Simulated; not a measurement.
# Sc2SiS: what a guessed cell relaxes into

Where does this trial cell of Sc2SiS go when cell and atoms are let free?

Computed with an electronic-structure code (DFT PBE, scalar-relativistic, plane waves, PAW, unless a step's input says otherwise).

**1. The starting structure**

Symmetry: P6/mmm, No. 191, hexagonal system. Conventional cell: a = 4.361 Å, b = 4.361 Å, c = 5.434 Å, α = 90.00°, β = 90.00°, γ = 120.00°. Sc (site symmetry -6m2) has 3 Sc at 2.52 Å and 3 S at 2.52 Å in its first shell of neighbours. Around Si (site symmetry 6/mmm) lie 2 S at 2.72 Å. Around S (site symmetry 6/mmm) lie 6 Sc at 2.52 Å.

Coordinates:

```
CELL_PARAMETERS angstrom
4.36112 0.00000 0.00000
-2.18056 3.77684 0.00000
0.00000 0.00000 5.43385
ATOMIC_POSITIONS crystal
Sc 0.33333 0.66667 0.00000
Sc 0.66667 0.33333 0.00000
Si 0.00000 0.00000 0.50000
S 0.00000 0.00000 0.00000
```

A structure generator made this guess: random cell by space group and Wyckoff sites (P6/mmm, No. 191). Its size is a rough estimate.

**2. The guess as it stands, on a coarse mesh**

The input, input.yaml:

```yaml
crystal:
  lattice:
    - [4.36111918, 0.0, 0.0]
    - [-2.18055959, 3.77683999, 0.0]
    - [0.0, 0.0, 5.43384937]
  atoms:
    - { symbol: Sc, position: [0.33333333, 0.66666667, 0.0] }
    - { symbol: Sc, position: [0.66666667, 0.33333333, 0.0] }
    - { symbol: Si, position: [0.0, 0.0, 0.5] }
    - { symbol: S, position: [0.0, 0.0, 0.0] }
basis:
  ecutwfc: 420
kpoints:
  mp_grid: { grid: [6, 6, 4] }
hamiltonian:
  xc: pbe
scf:
  occupations: { method: gaussian, width: 0.1 }
  lower_state_search: "off"
output:
  forces: true
  stress: true
  eigenvalues: true
```

Launch:

```
$ dft run input.yaml --threads 1 --pin off --max-ram 2560MiB --backend cpu --events-out ev --progress --plain --runs-dir out
```

What it wrote, cut to the lines that bear on the results:

```text
Warning: RAYON_NUM_THREADS=1 ignored (pool sized by the plan → 1); use --threads N
[...]
Pseudopotentials: kind: paw
Pseudopotential: Sc, paw, valence charge 11, recommended cutoff 420 eV (normal), Sc.paw
Pseudopotential: Si, paw, valence charge 4, recommended cutoff 420 eV (normal), Si.paw
Pseudopotential: S, paw, valence charge 6, recommended cutoff 420 eV (normal), S.paw
Functional definition: PBE
[...]
Crystal: 4 atoms, lattice volume = 89.502 Å³
Basis set: ecut = 420 eV, 1765 PW (Γ), exchange–correlation on 60×60×80 points (8 copies of the dense FFT grid, shifted against one another)
Bands: 20, of which v1, the nominal top of the filled ones, is band 16 counted from 1 (15 counted from 0)
Symmetry: 24 space group operations
[...]
SCF converged after 6 iterations
Free energy (F): -5807.426716 eV
[...]
E sigma→0 (E₀):  -5807.419302 eV
Entropy (-TS):   -0.014827 eV (-3.707 meV/atom)
Fermi energy:    8.199046 eV
[...]
--- Forces (eV/Å), atoms counted from 1 ---
  atom   1  Sc     0.00000000    -0.00000000     0.00000000
  atom   2  Sc     0.00000000     0.00000000     0.00000000
  atom   3  Si     0.00000000    -0.00000000     0.00000000
  atom   4  S      0.00000000    -0.00000000     0.00000000
[...]
--- Stress (GPa, compression-positive) ---
       11.919700       0.000000       0.000000
       -0.000000      11.919700       0.000000
        0.000000       0.000000     -10.437045
  P = ⅓ Tr σ = 4.4675 GPa (44.675 kbar)
--- Band table (eV; the first three rows and the last of 21) ---
[... band rows left out ...]
[...]
```

It took 4.7 s on 1 thread of AMD EPYC (Zen 3), shared host; peak memory 0.39 GiB.

The probe gives pressure 4.5 GPa, largest force 0.00 eV/Å, gap on this mesh none (metal). A guess like this is first relaxed loosely on the coarse mesh.

(Part 1 of 3 ends here.)
